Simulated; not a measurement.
**CaTi: one candidate structure**

Aim: relax CaTi from this start, caesium chloride type (Pm-3m, No. 221), and see where it ends.

Computed with an electronic-structure code (DFT r2SCAN, scalar-relativistic, plane waves, PAW, unless a step's input says otherwise).

### 1 Starting point

Symmetry: Pm-3m, No. 221, cubic system. Conventional cell: a = 3.527 Å, b = 3.527 Å, c = 3.527 Å, α = 90.00°, β = 90.00°, γ = 90.00°. Around Ca (site symmetry m-3m) lie 8 Ti at 3.05 Å. Ti (site symmetry m-3m) is surrounded by 8 Ca at 3.05 Å.

Structure file:

```cif
data_structure
_symmetry_space_group_name_H-M 'Pm-3m'
_symmetry_Int_Tables_number 221
_cell_length_a 3.5274
_cell_length_b 3.5274
_cell_length_c 3.5274
_cell_angle_alpha 90.000
_cell_angle_beta 90.000
_cell_angle_gamma 90.000
_cell_volume 43.89
loop_
_atom_site_label
_atom_site_type_symbol
_atom_site_symmetry_multiplicity
_atom_site_Wyckoff_symbol
_atom_site_fract_x
_atom_site_fract_y
_atom_site_fract_z
_atom_site_occupancy
Ca1 Ca 1 a 0.00000 0.00000 0.00000 1
Ti1 Ti 1 b 0.50000 0.50000 0.50000 1
```

### 2 Quick check of gap, pressure and forces

The input, input.yaml:

```yaml
crystal:
  lattice:
    - [3.5274450261, 0.0, 0.0]
    - [0.0, 3.5274450261, 0.0]
    - [0.0, 0.0, 3.5274450261]
  atoms:
    - { symbol: Ca, position: [0.0, 0.0, 0.0] }
    - { symbol: Ti, position: [0.5, 0.5, 0.5] }
basis:
  ecutwfc: 500
kpoints:
  mp_grid: { grid: [6, 6, 6] }
hamiltonian:
  xc: r2scan
scf:
  occupations: { method: gaussian, width: 0.1 }
  lower_state_search: "off"
output:
  forces: true
  stress: true
  eigenvalues: true
```

The run is started by

```
$ dft run input.yaml --threads 1 --pin off --max-ram 2560MiB --backend cpu --events-out ev --progress --plain --runs-dir out
```

The log of the run, shortened:

```text
[...]
SCF converged after 7 iterations
Free energy (F): -4324.103280 eV
[...]
E sigma→0 (E₀):  -4324.095716 eV
Entropy (-TS):   -0.015129 eV (-7.565 meV/atom)
Fermi energy:    10.476849 eV
[...]
--- Forces (eV/Å), atoms counted from 1 ---
  atom   1  Ca    -0.00000000     0.00000000    -0.00000000
  atom   2  Ti     0.00000000    -0.00000000    -0.00000000
[...]
--- Stress (GPa, compression-positive) ---
       10.524658       0.000000       0.000000
       -0.000000      10.524658       0.000000
        0.000000       0.000000      10.524658
  P = ⅓ Tr σ = 10.5247 GPa (105.247 kbar)
--- Band table (eV; the first three rows and the last of 20) ---
  k-point 0: bands = ["-49.0186", "-31.3379", "-24.2060", "-24.2060", "-24.2060", "-11.4521", "-11.4521", "-11.4521", "5.0508", "8.8126", "8.8126", "11.8592", "11.8592", "11.8592", "14.4847"]
[...]
```

It took 5.9 s on 1 thread of AMD EPYC 7R43 (Zen 3), shared host; peak memory 0.4 GiB.

Read-out: pressure 10.5 GPa, largest force 0.00 eV/Å, gap on this mesh none (metal). With stress or forces this large, a rough relaxation on a coarse mesh goes ahead of the careful one.

### 3 A loose first relaxation

Changes to input.yaml since step 2:

```diff
@@ -21 +21,6 @@
   eigenvalues: true
+relax:
+  adjacent_minimum: "off"
+  f_tol: 0.04
+  max_steps: 70
+  cell: { stress_tol: 0.4 }
```

The run is started by

```
$ dft run input.yaml --threads 1 --pin off --max-ram 2560MiB --backend cpu --events-out ev --progress --plain --runs-dir out
```

The log of the run:

```text
Warning: RAYON_NUM_THREADS=1 ignored (pool sized by the plan → 1); use --threads N
Engine: dft, x86_64-unknown-linux-gnu
Pseudopotentials: kind: paw
Pseudopotential: Ca, paw, valence charge 10, recommended cutoff 500 eV (meta_gga), Ca.paw
Pseudopotential: Ti, paw, valence charge 12, recommended cutoff 500 eV (meta_gga), Ti.paw
Functional definition: r2SCAN
  parameter k0 = 0.174
  parameter k1 = 0.065
  parameter a1 = 4.9479
  exchange = r2scan_x(k0 = k0, k1 = k1, a1 = a1)
  correlation = r2scan_c
Crystal: 2 atoms, lattice volume = 43.892 Å³
Basis set: ecut = 500 eV, 1141 PW (Γ), exchange–correlation on 108×108×108 points (64 copies of the dense FFT grid, shifted against one another)
Bands: 15, of which v1, the nominal top of the filled ones, is band 11 counted from 1 (10 counted from 0)
Symmetry: 48 space group operations
Space group: Pm-3m (ITA 221), of the structure as read, at distance tolerance 3.5e-5 Å
k-points: 20 of 216
Non-local potential: Ca, projectors of the file, l = 0: 3, l = 1: 2, l = 2: 2
Non-local potential: Ti, projectors of the file, l = 0: 3, l = 1: 2, l = 2: 3, l = 3: 1
PAW form: soft (Blöchl's): semilocal exchange-correlation on the pseudo side does not see the compensation charge
PAW frozen core: Ca, regenerated for the run's functional (the file was generated under x = pbe(κ = 0.804, μ = 0.2195149727645171), c = pbe(β = 0.06672455060314922))
PAW frozen core: Ti, regenerated for the run's functional (the file was generated under x = pbe(κ = 0.804, μ = 0.2195149727645171), c = pbe(β = 0.06672455060314922))
PAW one-centre angular grid: Ca, 302 points (default); XC on 160 Gauss nodes
PAW one-centre angular grid: Ti, 590 points (default); XC on 160 Gauss nodes
Initial density: superposition of atomic densities (neutral atoms: chi_scale 0, normalization atom), corrected by the library's trained network
Initial wavefunctions: pseudopotential atomic-orbital guess
Functional: x = r2scan, c = r2scan; τ floored in thin density (d = 2e-4 eV/Å³)
SCF iter   1: F=-4324.055042 eV  HF=-4323.973367 eV  |F-HF|=8.17e-2  |Δ(HF+E_count)|=         —  Δρ=1.44e-2  dr2=6.51e-2  dr2_τ=1.94e-2  ethr=1.77e-3  ⟨swp⟩=5.7  Hψ=1808  notcnv=0
preconditioner: auto → none  [metal: Δε(μ)=0.058 eV  Ē_g=2.664 eV  σ=0.100 eV  W_gap=0.32  n_scr=6 (ndim 8)  ℏωp=13.7 eV  f_vac=0.000  D(μ)=3.53/eV (n_scr^D=32)  sad-step TF]
SCF iter   2: F=-4324.096492 eV  HF=-4324.094358 eV  |F-HF|=2.13e-3  |Δ(HF+E_count)|=   1.21e-1  Δρ=9.11e-3  dr2=1.99e-2  dr2_τ=1.67e-3  ethr=2.96e-4  ⟨swp⟩=2.8  Hψ=817  notcnv=0
SCF iter   3: F=-4324.094703 eV  HF=-4324.101424 eV  |F-HF|=6.72e-3  |Δ(HF+E_count)|=   7.07e-3  Δρ=6.21e-3  dr2=1.42e-2  dr2_τ=4.86e-4  ethr=9.03e-5  ⟨swp⟩=2.0  Hψ=520  notcnv=0
SCF iter   4: F=-4324.102262 eV  HF=-4324.103360 eV  |F-HF|=1.10e-3  |Δ(HF+E_count)|=   1.94e-3  Δρ=1.64e-3  dr2=1.37e-3  dr2_τ=1.37e-4  ethr=6.45e-5  ⟨swp⟩=2.0  Hψ=514  notcnv=0
SCF iter   5: F=-4324.103261 eV  HF=-4324.103269 eV  |F-HF|=8.45e-6  |Δ(HF+E_count)|=   9.05e-5  Δρ=3.38e-4  dr2=3.21e-5  dr2_τ=1.27e-6  ethr=6.25e-6  ⟨swp⟩=2.0  Hψ=425  notcnv=0
SCF iter   6: F=-4324.103279 eV  HF=-4324.103280 eV  |F-HF|=5.99e-7  |Δ(HF+E_count)|=   1.06e-5  Δρ=5.05e-5  dr2=1.27e-6  dr2_τ=3.01e-8  ethr=1.46e-7  ⟨swp⟩=2.1  Hψ=464  notcnv=0
SCF iter   7: F=-4324.103280 eV  HF=-4324.103280 eV  |F-HF|=1.93e-9  |Δ(HF+E_count)|=   1.27e-7  Δρ=8.85e-6  dr2=1.93e-8  dr2_τ=3.48e-9  ethr=4.55e-10  ⟨swp⟩=3.1  Hψ=1165  notcnv=0
SCF 1 converged in 7 iterations: F = -4324.103280 eV  dr2 = 1.93e-8
relax step   1: F+E_penalty+E_count = -4324.10328017 eV  Δ(F+E_penalty+E_count) = +0.000e0 eV  max|allowed force component| = 2.071e-30 eV/Å  Δτ_max = 0.0000 Å  P = +10.525 GPa  Ω = 43.892 Å³  (7 SCF iters, dr2 threshold 1.00e-7 eV, accepted)
Crystal: 2 atoms, lattice volume = 50.629 Å³
Basis set: ecut = 500 eV, 1309 PW (Γ), exchange–correlation on 108×108×108 points (64 copies of the dense FFT grid, shifted against one another)
Initial density: handed on by an earlier stage of this run
Initial wavefunctions: those handed on with the density
iter 1 solved again at ethr=5.81e-4 eV; its pass at ethr=3.10e-3 eV (dr2=1.28e-1 eV) is discarded
SCF iter   1: F=-4324.231987 eV  HF=-4323.920438 eV  |F-HF|=3.12e-1  |Δ(HF+E_count)|=         —  Δρ=1.34e-2  dr2=1.31e-1  dr2_τ=2.87e-1  ethr=5.81e-4  ⟨swp⟩=1.0  Hψ=2223  notcnv=0
preconditioner: auto → none  [metal: Δε(μ)=0.035 eV  Ē_g=2.282 eV  σ=0.100 eV  W_gap=0.20  n_scr=6 (ndim 8)  ℏωp=12.8 eV  f_vac=0.000  D(μ)=3.72/eV (n_scr^D=32)]
SCF iter   2: F=-4324.004146 eV  HF=-4324.420184 eV  |F-HF|=4.16e-1  |Δ(HF+E_count)|=   5.00e-1  Δρ=2.48e-2  dr2=4.61e-1  dr2_τ=2.03e-2  ethr=5.81e-4  ⟨swp⟩=3.0  Hψ=740  notcnv=0  recentre
SCF iter   3: F=-4324.345937 eV  HF=-4324.344767 eV  |F-HF|=1.17e-3  |Δ(HF+E_count)|=   7.54e-2  Δρ=2.42e-3  dr2=1.62e-3  dr2_τ=3.13e-4  ethr=5.81e-4  ⟨swp⟩=2.6  Hψ=686  notcnv=0
SCF iter   4: F=-4324.346422 eV  HF=-4324.345927 eV  |F-HF|=4.95e-4  |Δ(HF+E_count)|=   1.16e-3  Δρ=1.34e-3  dr2=5.32e-4  dr2_τ=1.02e-4  ethr=7.36e-6  ⟨swp⟩=2.7  Hψ=592  notcnv=0
SCF iter   5: F=-4324.346558 eV  HF=-4324.346642 eV  |F-HF|=8.38e-5  |Δ(HF+E_count)|=   7.15e-4  Δρ=6.33e-4  dr2=1.42e-4  dr2_τ=1.27e-5  ethr=2.42e-6  ⟨swp⟩=2.0  Hψ=562  notcnv=0
SCF iter   6: F=-4324.346594 eV  HF=-4324.346622 eV  |F-HF|=2.84e-5  |Δ(HF+E_count)|=   1.92e-5  Δρ=3.79e-4  dr2=4.78e-5  dr2_τ=4.86e-6  ethr=6.43e-7  ⟨swp⟩=2.2  Hψ=385  notcnv=0
SCF iter   7: F=-4324.346616 eV  HF=-4324.346618 eV  |F-HF|=2.22e-6  |Δ(HF+E_count)|=   4.05e-6  Δρ=1.23e-4  dr2=5.21e-6  dr2_τ=6.37e-7  ethr=2.17e-7  ⟨swp⟩=3.0  Hψ=526  notcnv=0
SCF iter   8: F=-4324.346618 eV  HF=-4324.346618 eV  |F-HF|=3.78e-7  |Δ(HF+E_count)|=   1.82e-7  Δρ=4.71e-5  dr2=7.54e-7  dr2_τ=8.47e-8  ethr=2.37e-8  ⟨swp⟩=2.4  Hψ=453  notcnv=0
SCF iter   9: F=-4324.346618 eV  HF=-4324.346618 eV  |F-HF|=3.59e-9  |Δ(HF+E_count)|=   4.08e-8  Δρ=4.95e-6  dr2=7.76e-9  dr2_τ=8.96e-10  ethr=9.09e-10  ⟨swp⟩=5.0  Hψ=1337  notcnv=0
SCF 2 converged in 9 iterations: F = -4324.346618 eV  dr2 = 7.76e-9
relax step   2: F+E_penalty+E_count = -4324.34661820 eV  Δ(F+E_penalty+E_count) = -2.433e-1 eV  max|allowed force component| = 3.188e-30 eV/Å  Δτ_max = 0.0000 Å  P = +1.969 GPa  Ω = 50.629 Å³  energy of the carried Pulay correction = -2.385e-3 eV  (9 SCF iters, dr2 threshold 2.00e-7 eV, accepted)
Crystal: 2 atoms, lattice volume = 52.480 Å³
Basis set: ecut = 500 eV, 1357 PW (Γ), exchange–correlation on 108×108×108 points (64 copies of the dense FFT grid, shifted against one another)
iter 1 solved again at ethr=3.15e-5 eV; its pass at ethr=3.10e-3 eV (dr2=6.94e-3 eV) is discarded
SCF iter   1: F=-4324.352185 eV  HF=-4324.326704 eV  |F-HF|=2.55e-2  |Δ(HF+E_count)|=         —  Δρ=3.24e-3  dr2=7.95e-3  dr2_τ=1.68e-2  ethr=3.15e-5  ⟨swp⟩=1.0  Hψ=2166  notcnv=0
preconditioner: auto → none  [metal: Δε(μ)=0.062 eV  Ē_g=2.305 eV  σ=0.100 eV  W_gap=0.31  n_scr=6 (ndim 8)  ℏωp=12.6 eV  f_vac=0.000  D(μ)=3.44/eV (n_scr^D=32)]
SCF iter   2: F=-4324.338661 eV  HF=-4324.363300 eV  |F-HF|=2.46e-2  |Δ(HF+E_count)|=   3.66e-2  Δρ=5.93e-3  dr2=2.73e-2  dr2_τ=1.21e-3  ethr=3.15e-5  ⟨swp⟩=2.0  Hψ=681  notcnv=0  recentre
SCF iter   3: F=-4324.359085 eV  HF=-4324.359067 eV  |F-HF|=1.76e-5  |Δ(HF+E_count)|=   4.23e-3  Δρ=5.77e-4  dr2=1.60e-4  dr2_τ=1.94e-5  ethr=3.15e-5  ⟨swp⟩=2.2  Hψ=550  notcnv=0
SCF iter   4: F=-4324.359148 eV  HF=-4324.359162 eV  |F-HF|=1.32e-5  |Δ(HF+E_count)|=   9.45e-5  Δρ=3.15e-4  dr2=5.70e-5  dr2_τ=8.28e-6  ethr=7.26e-7  ⟨swp⟩=2.0  Hψ=425  notcnv=0
SCF iter   5: F=-4324.359163 eV  HF=-4324.359180 eV  |F-HF|=1.70e-5  |Δ(HF+E_count)|=   1.83e-5  Δρ=2.07e-4  dr2=3.00e-5  dr2_τ=1.32e-6  ethr=2.59e-7  ⟨swp⟩=1.9  Hψ=339  notcnv=0
SCF iter   6: F=-4324.359175 eV  HF=-4324.359178 eV  |F-HF|=2.50e-6  |Δ(HF+E_count)|=   2.44e-6  Δρ=9.24e-5  dr2=5.36e-6  dr2_τ=3.41e-7  ethr=1.36e-7  ⟨swp⟩=2.1  Hψ=360  notcnv=0
SCF iter   7: F=-4324.359177 eV  HF=-4324.359178 eV  |F-HF|=1.85e-7  |Δ(HF+E_count)|=   4.10e-8  Δρ=2.68e-5  dr2=4.51e-7  dr2_τ=3.02e-8  ethr=2.44e-8  ⟨swp⟩=2.5  Hψ=389  notcnv=0
SCF iter   8: F=-4324.359178 eV  HF=-4324.359178 eV  |F-HF|=2.28e-8  |Δ(HF+E_count)|=   1.21e-8  Δρ=8.64e-6  dr2=4.99e-8  dr2_τ=3.35e-9  ethr=9.09e-10  ⟨swp⟩=4.8  Hψ=1226  notcnv=0
SCF 3 converged in 8 iterations: F = -4324.359178 eV  dr2 = 4.99e-8
relax step   3: F+E_penalty+E_count = -4324.35917752 eV  Δ(F+E_penalty+E_count) = -1.256e-2 eV  max|allowed force component| = 2.169e-30 eV/Å  Δτ_max = 0.0000 Å  P = +0.350 GPa  Ω = 52.480 Å³  energy of the carried Pulay correction = -2.982e-3 eV  (8 SCF iters, dr2 threshold 2.00e-7 eV, accepted)
Basis set: ecut = 500 eV, 1357 PW (Γ), exchange–correlation on 120×120×120 points (64 copies of the dense FFT grid, shifted against one another)
Initial wavefunctions: pseudopotential atomic-orbital guess (no wavefunctions were taken with the density)
iter 1 solved again at ethr=9.43e-7 eV; its pass at ethr=3.10e-3 eV (dr2=2.07e-4 eV) is discarded
SCF iter   1: F=-4324.362636 eV  HF=-4324.362533 eV  |F-HF|=1.03e-4  |Δ(HF+E_count)|=         —  Δρ=4.13e-4  dr2=8.89e-6  dr2_τ=7.04e-5  ethr=9.43e-7  ⟨swp⟩=2.3  Hψ=2462  notcnv=0
preconditioner: auto → none  [metal: Δε(μ)=0.010 eV  Ē_g=2.336 eV  σ=0.100 eV  W_gap=0.06  n_scr=6 (ndim 8)  ℏωp=12.6 eV  f_vac=0.000  D(μ)=3.40/eV (n_scr^D=32)]
SCF iter   2: F=-4324.362639 eV  HF=-4324.362614 eV  |F-HF|=2.43e-5  |Δ(HF+E_count)|=   8.18e-5  Δρ=2.09e-4  dr2=2.42e-6  dr2_τ=4.57e-6  ethr=4.04e-8  ⟨swp⟩=2.0  Hψ=565  notcnv=0
SCF iter   3: F=-4324.362636 eV  HF=-4324.362636 eV  |F-HF|=6.54e-7  |Δ(HF+E_count)|=   2.19e-5  Δρ=3.47e-5  dr2=8.59e-7  dr2_τ=3.43e-8  ethr=1.10e-8  ⟨swp⟩=2.0  Hψ=482  notcnv=0
SCF iter   4: F=-4324.362636 eV  HF=-4324.362636 eV  |F-HF|=7.98e-7  |Δ(HF+E_count)|=   4.48e-8  Δρ=3.63e-5  dr2=9.35e-7  dr2_τ=6.57e-8  ethr=3.91e-9  ⟨swp⟩=2.0  Hψ=470  notcnv=0
SCF iter   5: F=-4324.362636 eV  HF=-4324.362636 eV  |F-HF|=9.55e-8  |Δ(HF+E_count)|=   7.80e-8  Δρ=1.43e-5  dr2=1.22e-7  dr2_τ=7.41e-9  ethr=3.91e-9  ⟨swp⟩=1.9  Hψ=332  notcnv=0
SCF iter   6: F=-4324.362636 eV  HF=-4324.362636 eV  |F-HF|=5.38e-9  |Δ(HF+E_count)|=   1.43e-9  Δρ=3.51e-6  dr2=7.22e-9  dr2_τ=4.84e-10  ethr=5.57e-10  ⟨swp⟩=2.0  Hψ=335  notcnv=0
SCF iter   7: F=-4324.362636 eV  HF=-4324.362636 eV  |F-HF|=8.19e-11  |Δ(HF+E_count)|=  2.26e-10  Δρ=4.47e-7  dr2=1.16e-10  dr2_τ=6.42e-12  ethr=5.82e-12  ⟨swp⟩=2.9  Hψ=968  notcnv=0
SCF 4 converged in 7 iterations: F = -4324.362636 eV  dr2 = 1.16e-10
relax step   4: F+E_penalty+E_count = -4324.36263625 eV  Δ(F+E_penalty+E_count) = -3.459e-3 eV  max|allowed force component| = 2.202e-30 eV/Å  Δτ_max = 0.0000 Å  P = +0.359 GPa  Ω = 52.480 Å³  stress off target by 3.59e-1 GPa  SCF on the basis re-selected at this cell (its energy is not comparable with the rows above)  (7 SCF iters)
basis re-selected at this cell: Δ(F+E_penalty+E_count) = -3.459e-3 eV, ΔP = +0.008 GPa vs the last step (what re-selecting the basis moved, of the pressure what is left beyond the Pulay correction that the steps carried, after the strain that the cell walked since its last selection, with what the two solves' SCF thresholds leave and, on support functions, any second-order correction that the steps lacked; it is no measure of the basis error at this ecutwfc). The dense FFT grid was sized anew with the basis: this SCF ran on 30×30×30 points, the steps before it on 27×27×27, so part of this shift can come from that change (see relax.cell in the input reference). This SCF's stress stands 3.59e-1 GPa from its target on what of the cell is left free (relax.cell.stress_tol is 4.00e-1 GPa) and its largest allowed force component is 2.20e-30 eV/Å (relax.f_tol is 4.00e-2 eV/Å): within both
SCF converged after 7 iterations
Free energy (F): -4324.362636 eV
Harris-Foulkes:  -4324.362636 eV  (|F-HF|=8.19e-11)
Internal energy: -4324.345631 eV  (E = F + TS)
E sigma→0 (E₀):  -4324.354134 eV
Entropy (-TS):   -0.017005 eV (-8.503 meV/atom)
Fermi energy:    8.383606 eV
--- Per-component energies (eV) ---
  E_band       = -371.054237
  E_kinetic    = 547.335585
  E_local      = -1742.508652  (includes V_loc(G=0)·N_el)
  E_nonlocal   = 73.218047
  E_hartree    = 647.542444
  E_xc         = -227.002529
  E_vxc        = -322.773042  (∫ρ·V_xc dr)
  E_paw        = -1921.007720  (= ΣΔE_a)
  E_vpaw       = -241.975432  (= ΣTr[D̂ρ^β])
  E_aug_tail   = 0.000080  (compensation charges beyond the density's cutoff)
  E_vtau       = 20.564638  (kinetic-family band-sum trace: ∫τ·v_τ [+ j·A + Jᵃ·Aᵃ] dr)
  E_ewald      = -1701.448764
  E_core_change = -0.474122  (= ΣΔE_core)
  E_smearing   = -0.017005  (= −TS)
  E_closure    = -0.000000  (closes the sum)
  Σ components = -4324.362636   (vs F -4324.362636, Δ=0.00e0)
--- Forces (eV/Å), atoms counted from 1 ---
  atom   1  Ca    -0.00000000    -0.00000000    -0.00000000
  atom   2  Ti     0.00000000     0.00000000     0.00000000
  max |Σ_I F_I| component: 4.01e-30 eV/Å
--- Stress (GPa, compression-positive) ---
        0.358657      -0.000000       0.000000
       -0.000000       0.358657       0.000000
        0.000000       0.000000       0.358657
  P = ⅓ Tr σ = 0.3587 GPa (3.587 kbar)
--- Band table (eV; the first three rows and the last of 20) ---
  k-point 0: bands = ["-51.3574", "-33.8188", "-26.5328", "-26.5328", "-26.5328", "-13.9316", "-13.9316", "-13.9316", "3.2741", "7.1716", "7.1716", "9.6039", "9.6039", "9.6039", "11.9983"]
  k-point 1: bands = ["-51.3570", "-33.8166", "-26.5393", "-26.5321", "-26.5321", "-13.9694", "-13.9292", "-13.9292", "3.6461", "7.2586", "7.3399", "9.5111", "9.5111", "9.6597", "11.7322"]
  k-point 2: bands = ["-51.3562", "-33.8121", "-26.5525", "-26.5308", "-26.5308", "-14.0441", "-13.9244", "-13.9244", "4.6728", "7.1447", "7.7531", "9.3369", "9.3369", "9.7782", "10.7149"]
  k-point 19: bands = ["-51.3528", "-33.7902", "-26.5555", "-26.5555", "-26.5555", "-14.0439", "-14.0439", "-14.0439", "8.1372", "8.1372", "8.1372", "8.8136", "8.8136", "8.8136", "9.9487"]
--- Relaxed structure (3 steps of the walk, 3 accepted, 1 SCFs on fresh bases) ---
  F+E_penalty+E_count = -4324.36263625 eV   max|allowed force component| = 2.202e-30 eV/Å   (the final SCF, on the basis selected at the relaxed cell)
  cell:  # Å, volume = 52.4799 Å³
    - [3.7439580138124073, 6.419766481290789e-35, -2.5679065925163143e-34]
    - [6.419766481290789e-35, 3.7439580138124073, 6.419766481290786e-35]
    - [-2.5679065925163143e-34, 6.419766481290786e-35, 3.7439580138124073]
  atoms:
    - { symbol: Ca, position: [-2.7299219833859363e-35, 6.256071211934647e-36, 9.099739944620176e-36] }
    - { symbol: Ti, position: [0.5, 0.5, 0.5] }
```

Wall time 19 s (1 thread of AMD EPYC 7R43 (Zen 3), shared host); peak memory 0.48 GiB.

Step by step:

| step | E - E(step 1) (eV/cell) | largest force component (eV/Å) | pressure (GPa) | volume (Å³) |
| --- | --- | --- | --- | --- |
| 1 | 0.0000 | 0.0000 | 10.52 | 43.89 |
| 2 | -0.2433 | 0.0000 | 1.97 | 50.63 |
| 3 | -0.2559 | 0.0000 | 0.35 | 52.48 |
| 4 | -0.2594 | 0.0000 | 0.36 | 52.48 |

Step 1 is the start. Step 4 repeats the geometry before it on a plane-wave basis chosen anew for that cell, so its energy need not be comparable with the rows above.

|  | before | after | change |
| --- | --- | --- | --- |
| a (Å) | 3.527 | 3.744 | +6.1 % |
| b (Å) | 3.527 | 3.744 | +6.1 % |
| c (Å) | 3.527 | 3.744 | +6.1 % |
| volume (Å³/atom) | 21.95 | 26.24 | +19.6 % |
| shortest distance (Å) | 3.055 | 3.242 | +6.1 % |
| space group (0.01 Å) | Pm-3m | Pm-3m | same |

Forces and stress were held to the start's 48 operations: a distortion of lower symmetry was not tested.

### 4 Full relaxation

The input, input.yaml:

```yaml
crystal:
  lattice:
    - [3.7439580138, 0.0, 0.0]
    - [0.0, 3.7439580138, 0.0]
    - [0.0, 0.0, 3.7439580138]
  atoms:
    - { symbol: Ca, position: [0.0, 0.0, 0.0] }
    - { symbol: Ti, position: [0.5, 0.5, 0.5] }
basis:
  ecutwfc: 500
kpoints:
  mp_grid: { grid: [14, 14, 14] }
hamiltonian:
  xc: r2scan
scf:
  occupations: { method: gaussian, width: 0.1 }
output:
  forces: true
  stress: true
  eigenvalues: true
relax:
  adjacent_minimum: "off"
  f_tol: 0.01
  max_steps: 80
  cell: { stress_tol: 0.05 }
```

The run is started by

```
$ dft run input.yaml --threads 1 --pin off --max-ram 2560MiB --backend cpu --events-out ev --progress --plain --runs-dir out
```

The log of the run, shortened:

```text
Warning: RAYON_NUM_THREADS=1 ignored (pool sized by the plan → 1); use --threads N
[...]
[... 4 set-up lines as earlier in the session ...]
[...]
Crystal: 2 atoms, lattice volume = 52.480 Å³
[...]
  F+E_penalty+E_count = -4324.36929961 eV   max|allowed force component| = 4.766e-30 eV/Å   (the final SCF, on the basis selected at the relaxed cell)
  cell:  # Å, volume = 52.8055 Å³
    - [3.751685917051575, 8.024708101613482e-35, -3.209883240645393e-35]
    - [8.024708101613482e-35, 3.751685917051575, 0.0]
    - [-3.209883240645393e-35, 0.0, 3.751685917051575]
  atoms:
    - { symbol: Ca, position: [-2.6792194490546165e-37, 8.372560778295676e-38, 3.3490243113182706e-38] }
    - { symbol: Ti, position: [0.5, 0.5, 0.5] }
```

Run time: 53 s. Hardware: 1 thread of AMD EPYC 7R43 (Zen 3), shared host; peak memory 0.58 GiB.

The steps of the relaxation:

| step | E - E(step 1) (eV/cell) | largest force component (eV/Å) | pressure (GPa) | volume (Å³) |
| --- | --- | --- | --- | --- |
| 1 | 0.0000 | 0.0000 | 0.27 | 52.48 |
| 2 | -0.0002 | 0.0000 | 0.01 | 52.81 |
| 3 | -0.0003 | 0.0000 | 0.01 | 52.81 |

Step 1 is the start. Step 3 repeats the geometry before it on a plane-wave basis chosen anew for that cell, so its energy need not be comparable with the rows above.

|  | before | after | change |
| --- | --- | --- | --- |
| a (Å) | 3.744 | 3.752 | +0.2 % |
| b (Å) | 3.744 | 3.752 | +0.2 % |
| c (Å) | 3.744 | 3.752 | +0.2 % |
| volume (Å³/atom) | 26.24 | 26.40 | +0.6 % |
| shortest distance (Å) | 3.242 | 3.249 | +0.2 % |
| space group (0.01 Å) | Pm-3m | Pm-3m | same |

Forces and stress were held to the start's 48 operations: a distortion of lower symmetry was not tested.

(Part 1 of 3 ends here.)
